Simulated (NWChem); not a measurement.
# A workflow on the pair CH3KS···CO

Aim: the energy (singlet C2H3KOS, revPBE-D3(0)/def2-SVPD), then a single-point energy (singlet CH3KS, revPBE-D3(0)/def2-SVPD), then the energy (singlet CO, revPBE-D3(0)/def2-SVPD), then a single-point energy (singlet CH3KS, revPBE-D3(0)/def2-SVPD), then the energy (singlet CO, revPBE-D3(0)/def2-SVPD) of C2H3KOS and its partners. 

The results are computed with NWChem 7.3.0.

## (1) The molecule

The species is C2H3KOS (8 atoms), meant as a singlet with charge 0. The two molecules were placed rigidly side by side, at 1.3 times their contact distance; the pair isn't optimised.

Bond lengths: C1–S2 1.819 Å, S2–K3 2.809 Å, C7–O8 1.123 Å, C1–H4 1.092 Å, C1–H5 1.093 Å, C1–H6 1.093 Å. Angles: C1–S2–K3 117.1°, S2–C1–H4 109.5°, S2–C1–H5 111.9°, S2–C1–H6 111.9°, H4–C1–H5 107.6°, H4–C1–H6 107.6°, H5–C1–H6 108.3°.

## (2) A single-point energy at revPBE-D3(0)/def2-SVPD (run 1)

mymol.nw reads:

```
echo
start mymol
memory 2200 mb

geometry units angstrom noautosym nocenter noautoz
C       -0.475820       0.439970      -0.368680
S       -0.109120      -1.238830       0.227420
K        2.285980      -1.595230       1.650720
H       -1.429120       0.436470      -0.902280
H        0.288480       0.802670      -1.060780
H       -0.560420       1.154970       0.453620
C        6.514360      -5.439600       2.733630
O        6.522820      -5.844860       1.685980
end

basis spherical bse
C library def2-SVPD
S library def2-SVPD
K library def2-SVPD
H library def2-SVPD
O library def2-SVPD
end

dft
xc revpbe cpbe96
disp vdw 3
grid fine
convergence energy 1e-08
iterations 100
mulliken
print low
end

task dft energy
```

The run is started by

```bash
nwchem mymol.nw > mymol.out
```

Standard output:

```text
[...]
 d= 0,ls=0.0,diis     1  -1150.7411075682 -1.35D+03  2.56D-02  8.09D-01     2.3
[...]
 d= 0,ls=0.0,diis    12  -1150.8480510278 -7.17D-09  5.47D-07  1.96D-08    22.5
         Total DFT energy =    -1150.848051027803
      One electron energy =    -1970.492893856260
           Coulomb energy =      704.076156066120
    Exchange-Corr. energy =      -79.375784863414
 Nuclear repulsion energy =      194.947944354945
    Dispersion correction =       -0.003472729195
[...]
      Total Density - Mulliken Population Analysis
     ---------------------------------------------
    Atom       Charge   Shell Charges
 -----------   ------   -------------------------------------------------------
    1 C    6     5.84   1.98  0.95 -0.22 -0.00  2.09  0.96  0.03  0.06
    2 S   16    17.05   2.00  1.98  1.23  0.66  0.11  5.92  1.80  2.77  0.47  0.04  0.07
    3 K   19    18.08   2.00  2.00  2.00  0.03 -0.01  6.00  5.99  0.02 -0.01  0.03  0.03
    4 H    1     1.01   0.76  0.11  0.02  0.12
    5 H    1     1.01   0.76  0.12  0.02  0.10
    6 H    1     1.01   0.76  0.12  0.02  0.10
    7 C    6     5.89   1.99  1.15  0.57  0.17  1.65  0.29  0.07 -0.00
    8 O    8     8.11   1.99  1.14  0.63  0.01  2.81  1.36  0.09  0.02  0.05
[...]
```

It took 23 s on 1 thread of Intel Xeon 6975P-C (Granite Rapids), shared host; peak memory 0.12 GiB.

## (3) CH3KS: a single-point energy at revPBE-D3(0)/def2-SVPD (run 2)

mol.nw reads:

```
start mol
memory 2200 mb
geometry units atomic noautosym nocenter noautoz
   C     -0.89916948     0.83142280    -0.69670423
   S     -0.20620691    -2.34104941     0.42976152
   K      4.31987613    -3.01454781     3.11940871
   H     -2.70064540     0.82480876    -1.70506209
   H      0.54514819     1.51682647    -2.00458368
   H     -1.05904031     2.18257698     0.85721756
end
basis spherical bse
   * library def2-SVPD
end
dft
   xc revpbe cpbe96
   disp vdw 3
   grid fine
   convergence energy 1e-08
   maxiter 100
   mulliken
   print low
end
task dft energy
```

The run is started by

```bash
nwchem mol.nw > mol.out
```

Standard output:

```text
[...]
 d= 0,ls=0.0,diis     1  -1037.5941415350 -1.16D+03  3.04D-02  3.57D-01     1.4
[...]
 d= 0,ls=0.5,diis    64  -1037.6452459100 -9.63D-09  1.11D-06  5.39D-08    72.0
         Total DFT energy =    -1037.645245917704
      One electron energy =    -1682.445456369654
           Coulomb energy =      583.041700155861
    Exchange-Corr. energy =      -65.537955937003
 Nuclear repulsion energy =      127.299780052465
    Dispersion correction =       -0.003313819373
[...]
      Total Density - Mulliken Population Analysis
     ---------------------------------------------
    Atom       Charge   Shell Charges
 -----------   ------   -------------------------------------------------------
    1 C    6     5.84   1.98  0.95 -0.22 -0.00  2.09  0.96  0.03  0.06
    2 S   16    17.05   2.00  1.98  1.23  0.66  0.11  5.92  1.80  2.77  0.47  0.04  0.07
    3 K   19    18.08   2.00  2.00  2.00  0.03 -0.01  6.00  5.99  0.02 -0.01  0.03  0.03
    4 H    1     1.01   0.76  0.11  0.02  0.12
    5 H    1     1.01   0.76  0.12  0.02  0.10
    6 H    1     1.01   0.76  0.12  0.02  0.10
[...]
```

Run time: 74 s. Hardware: 1 thread of Intel Xeon 6975P-C (Granite Rapids), shared host; peak memory 0.12 GiB.

## (4) CO: a single-point energy at revPBE-D3(0)/def2-SVPD (run 3)

mymol.nw reads:

```
start mymol
title "CO revPBE"
memory total 2200 mb
charge 0

geometry units angstrom noautosym nocenter noautoz
  C     6.514360   -5.439600    2.733630
  O     6.522820   -5.844860    1.685980
end

basis spherical bse
  * library def2-SVPD
end

dft
  xc revpbe cpbe96
  mult 1
  disp vdw 3
  grid fine
  convergence energy 1e-08
  iterations 100
  mulliken
  print low
end

task dft
```

The run is started by

```bash
nwchem mymol.nw > mymol.out
```

Standard output:

```text
[...]
 d= 0,ls=0.0,diis     1   -113.1479171545 -1.36D+02  2.90D-02  4.44D-01     0.1
[...]
 d= 0,ls=0.0,diis     8   -113.2025681086  3.37D-09  1.71D-06  3.89D-08     0.7
         Total DFT energy =     -113.202568108573
      One electron energy =     -198.231880459663
           Coulomb energy =       76.256279722274
    Exchange-Corr. energy =      -13.838694098834
 Nuclear repulsion energy =       22.611728291218
    Dispersion correction =       -0.000001563567
[...]
      Total Density - Mulliken Population Analysis
     ---------------------------------------------
    Atom       Charge   Shell Charges
 -----------   ------   -------------------------------------------------------
    1 C    6     5.90   1.99  1.15  0.57  0.18  1.65  0.29  0.07 -0.00
    2 O    8     8.10   1.99  1.14  0.63  0.00  2.82  1.37  0.09  0.02  0.05
[...]
```

It took 1.2 s on 1 thread of Intel Xeon 6975P-C (Granite Rapids), shared host; peak memory 0.11 GiB.

## (5) CH3KS among ghost functions: a single-point energy at revPBE-D3(0)/def2-SVPD (with ghost functions) (run 4)

struct.nw reads:

```
start struct
memory total 2200 mb

geometry units angstroms noautosym nocenter noautoz
  C       -0.475820       0.439970      -0.368680
  S       -0.109120      -1.238830       0.227420
  K        2.285980      -1.595230       1.650720
  H       -1.429120       0.436470      -0.902280
  H        0.288480       0.802670      -1.060780
  H       -0.560420       1.154970       0.453620
  bqC      6.514360    -5.439600     2.733630
  bqO      6.522820    -5.844860     1.685980
end

basis spherical bse
  C library def2-SVPD
  S library def2-SVPD
  K library def2-SVPD
  H library def2-SVPD
  bqC library C def2-SVPD
  bqO library O def2-SVPD
end

dft
  xc revpbe cpbe96
  disp vdw 3
  grid fine
  convergence energy 1e-08
  maxiter 100
  mulliken
  print low
end

task dft energy
```

The run is started by

```bash
nwchem struct.nw > struct.out
```

Standard output:

```text
[...]
 d= 0,ls=0.0,diis     1  -1037.5941742024 -1.16D+03  2.14D-02  3.57D-01     2.2
[...]
 d= 0,ls=0.5,diis    64  -1037.6452896354 -9.61D-09  7.78D-07  5.38D-08   119.1
         Total DFT energy =    -1037.645289643161
      One electron energy =    -1682.444170395743
           Coulomb energy =      583.040173275464
    Exchange-Corr. energy =      -65.537767867500
 Nuclear repulsion energy =      127.299789163334
    Dispersion correction =       -0.003313818716
[...]
      Total Density - Mulliken Population Analysis
     ---------------------------------------------
    Atom       Charge   Shell Charges
 -----------   ------   -------------------------------------------------------
    1 C    6     5.84   1.98  0.95 -0.22 -0.00  2.09  0.96  0.03  0.06
    2 S   16    17.05   2.00  1.98  1.23  0.66  0.11  5.92  1.80  2.77  0.47  0.04  0.07
    3 K   19    18.08   2.00  2.00  2.00  0.03 -0.01  6.00  5.99  0.02 -0.01  0.03  0.03
    4 H    1     1.01   0.76  0.11  0.02  0.12
    5 H    1     1.01   0.76  0.12  0.02  0.10
    6 H    1     1.01   0.76  0.12  0.02  0.10
    7 X    0     0.00   0.00 -0.00  0.00  0.00 -0.00  0.00 -0.00 -0.00
    8 X    0    -0.00  -0.00  0.00 -0.00 -0.00  0.00 -0.00 -0.00 -0.00 -0.00
[...]
```

Wall time 2 min (1 thread of Intel Xeon 6975P-C (Granite Rapids), shared host); peak memory 0.12 GiB.

## (6) CO among ghost functions: a single-point energy at revPBE-D3(0)/def2-SVPD (with ghost functions) (run 5)

co.nw reads:

```
start co
title "CO revPBE"
memory 2200 mb
charge 0

geometry units angstroms noautosym nocenter noautoz
   C        6.514360      -5.439600       2.733630
   O        6.522820      -5.844860       1.685980
   bqC     -0.475820     0.439970    -0.368680
   bqS     -0.109120    -1.238830     0.227420
   bqK      2.285980    -1.595230     1.650720
   bqH     -1.429120     0.436470    -0.902280
   bqH      0.288480     0.802670    -1.060780
   bqH     -0.560420     1.154970     0.453620
end

basis spherical bse
   C library def2-SVPD
   O library def2-SVPD
   bqC library C def2-SVPD
   bqS library S def2-SVPD
   bqK library K def2-SVPD
   bqH library H def2-SVPD
end

dft
   xc revpbe cpbe96
   disp vdw 3
   grid fine
   convergence energy 1e-08
   iterations 100
   mulliken
   print low
end

task dft
```

The run is started by

```bash
nwchem co.nw > co.out
```

Standard output:

```text
[...]
 d= 0,ls=0.0,diis     1   -113.1479531935 -1.36D+02  8.85D-03  4.45D-01     1.4
[...]
 d= 0,ls=0.0,diis     8   -113.2026154759  3.45D-09  5.29D-07  3.98D-08    10.8
         Total DFT energy =     -113.202615475897
      One electron energy =     -198.231349763584
           Coulomb energy =       76.255521950095
    Exchange-Corr. energy =      -13.838514390058
 Nuclear repulsion energy =       22.611728291218
    Dispersion correction =       -0.000001563567
[...]
      Total Density - Mulliken Population Analysis
     ---------------------------------------------
    Atom       Charge   Shell Charges
 -----------   ------   -------------------------------------------------------
    1 C    6     5.89   1.99  1.15  0.57  0.17  1.65  0.29  0.07 -0.00
    2 O    8     8.11   1.99  1.14  0.63  0.01  2.82  1.37  0.09  0.02  0.05
    3 X    0     0.00  -0.00 -0.00 -0.00  0.00 -0.00 -0.00 -0.00  0.00
    4 X    0     0.00  -0.00 -0.00 -0.00 -0.00  0.00 -0.00 -0.00 -0.00  0.00 -0.00  0.00
    5 X    0     0.00   0.00  0.00  0.00 -0.00  0.00 -0.00  0.00  0.00  0.00 -0.00 -0.00
    6 X    0    -0.00  -0.00  0.00 -0.00 -0.00
    7 X    0    -0.00  -0.00  0.00 -0.00 -0.00
    8 X    0    -0.00  -0.00  0.00 -0.00 -0.00
[...]
```

Run time: 11 s. Hardware: 1 thread of Intel Xeon 6975P-C (Granite Rapids), shared host; peak memory 0.12 GiB.

## (7) What came out

| quantity | value |
| --- | --- |
| run 1, revPBE-D3(0)/def2-SVPD: total energy | -1150.84805 Eh |
| run 1, revPBE-D3(0)/def2-SVPD: dispersion energy | -9.12 kJ/mol |
| CH3KS: total energy | -1037.64525 Eh |
| CH3KS: dispersion energy | -8.70 kJ/mol |
| CO: total energy | -113.20257 Eh |
| CO: dispersion energy | 0.00 kJ/mol |
| CH3KS among ghost functions: total energy | -1037.64529 Eh |
| CH3KS among ghost functions: dispersion energy | -8.70 kJ/mol |
| CO among ghost functions: total energy | -113.20262 Eh |
| CO among ghost functions: dispersion energy | 0.00 kJ/mol |
| interaction energy of the rigid parts CH3KS and CO (parts in their own basis; closest atoms 5.82 Å apart) | -0.006 eV |
| interaction energy of the rigid parts CH3KS and CO (parts in the whole basis, counterpoise; closest atoms 5.82 Å apart) | -0.004 eV |

What this shows: The interaction energy of the rigid parts CH3KS and CO (parts in their own basis; closest atoms 5.82 Å apart) is −0.01 eV (−0.1 kcal/mol). Without counterpoise this holds the superposition error of the basis. The interaction energy of the rigid parts CH3KS and CO (parts in the whole basis, counterpoise; closest atoms 5.82 Å apart) is −0.00 eV (−0.1 kcal/mol). The basis-set superposition error is 0.2 kJ/mol. Mulliken charges (CH3KS) run from -1.05 on S2 to +0.92 on K3; in a basis this large or diffuse they mean little.
